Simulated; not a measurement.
**Mo2N: one candidate of a structure search**

The task: take a trial cell of Mo2N to zero force and stress.

Method: DFT PBE, scalar-relativistic, plane waves, PAW.

## Step 1: The system as given

It takes space group P6/mmm (No. 191, hexagonal). Conventional cell: a = 4.641 Å, b = 4.641 Å, c = 5.557 Å, α = 90.00°, β = 90.00°, γ = 120.00°. Mo (site symmetry 3m) has 1 Mo at 2.02 Å as nearest neighbours. Around N (site symmetry 6mm) lie 1 N at 1.73 Å.

Coordinates:

```cif
data_structure
_symmetry_space_group_name_H-M 'P 1'
_symmetry_Int_Tables_number 1
_cell_length_a 4.6415
_cell_length_b 4.6415
_cell_length_c 5.5568
_cell_angle_alpha 90.000
_cell_angle_beta 90.000
_cell_angle_gamma 120.000
_cell_volume 103.67
loop_
_atom_site_label
_atom_site_type_symbol
_atom_site_fract_x
_atom_site_fract_y
_atom_site_fract_z
_atom_site_occupancy
Mo1 Mo 0.33333 0.66667 0.18147 1
Mo2 Mo 0.66667 0.33333 0.18147 1
Mo3 Mo 0.66667 0.33333 0.81853 1
Mo4 Mo 0.33333 0.66667 0.81853 1
N1 N 0.00000 0.00000 0.34460 1
N2 N 0.00000 0.00000 0.65540 1
```

A structure generator made this guess: random cell by space group and Wyckoff sites (P6/mmm, No. 191). The dimensions are guesses.

## Step 2: Probe: one point on a coarse mesh

input.yaml reads:

```yaml
crystal:
  lattice:
    - [4.64147753, 0.0, 0.0]
    - [-2.32073877, 4.01963745, 0.0]
    - [0.0, 0.0, 5.55675412]
  atoms:
    - { symbol: Mo, position: [0.33333333, 0.66666667, 0.18146697], spin: -1.0 }
    - { symbol: Mo, position: [0.66666667, 0.33333333, 0.18146697], spin: -1.0 }
    - { symbol: Mo, position: [0.66666667, 0.33333333, 0.81853303], spin: -1.0 }
    - { symbol: Mo, position: [0.33333333, 0.66666667, 0.81853303], spin: 1.0 }
    - { symbol: "N", position: [0.0, 0.0, 0.34459502] }
    - { symbol: "N", position: [0.0, 0.0, 0.65540498] }
basis:
  ecutwfc: 420
kpoints:
  mp_grid: { grid: [6, 6, 4] }
hamiltonian:
  xc: pbe
scf:
  occupations: { method: gaussian, width: 0.1 }
  lower_state_search: "off"
output:
  forces: true
  stress: true
  eigenvalues: true
  populations: true
magnetization:
  spin_polarized: true
```

On the command line:

```bash
$ dft run input.yaml --threads 1 --pin off --max-ram 2560MiB --backend cpu --events-out ev --progress --plain --runs-dir out
```

The session goes on with these runs: a loose first relaxation; relaxation on the finer mesh.

Q: Predict the outcome of this session. Wanted: conventional cell; volume; energy over the elements; gap on the mesh.

As calculated:

| quantity | value |
| --- | --- |
| symmetry at the end (tolerance 0.05 Å) | space group P-3m1 (No. 164) |
| conventional cell | a = 4.059 Å, b = 4.059 Å, c = 5.560 Å, α = 90.00°, β = 90.00°, γ = 120.00° |
| volume | 13.22 Å³/atom |
| energy over the elements (uncorrected; H, N, O, F and Cl as molecules) | +0.77 eV/atom |
| gap on the mesh | none (metal) |

What this shows: The symmetry goes from space group P6/mmm (No. 191) to space group P-3m1 (No. 164), and the volume per atom shrinks by 23.5 % from the first guess. The formation energy is positive, so the separate elements lie lower. No finished test with a distortion of lower symmetry is shown, so the end may be a saddle point. Other magnetic orders were not searched.

Wall-clock times with 6 atoms in the input, where recorded: PBE single point, 37 s; PBE cell relaxation (2 runs), 2.8 to 6 min each. They ran on one thread of Intel Xeon Platinum 8488C (Sapphire Rapids). The times give a sense of scale, and aren't a controlled comparison. The hosts were shared, so the times are rough. The program was a development build.
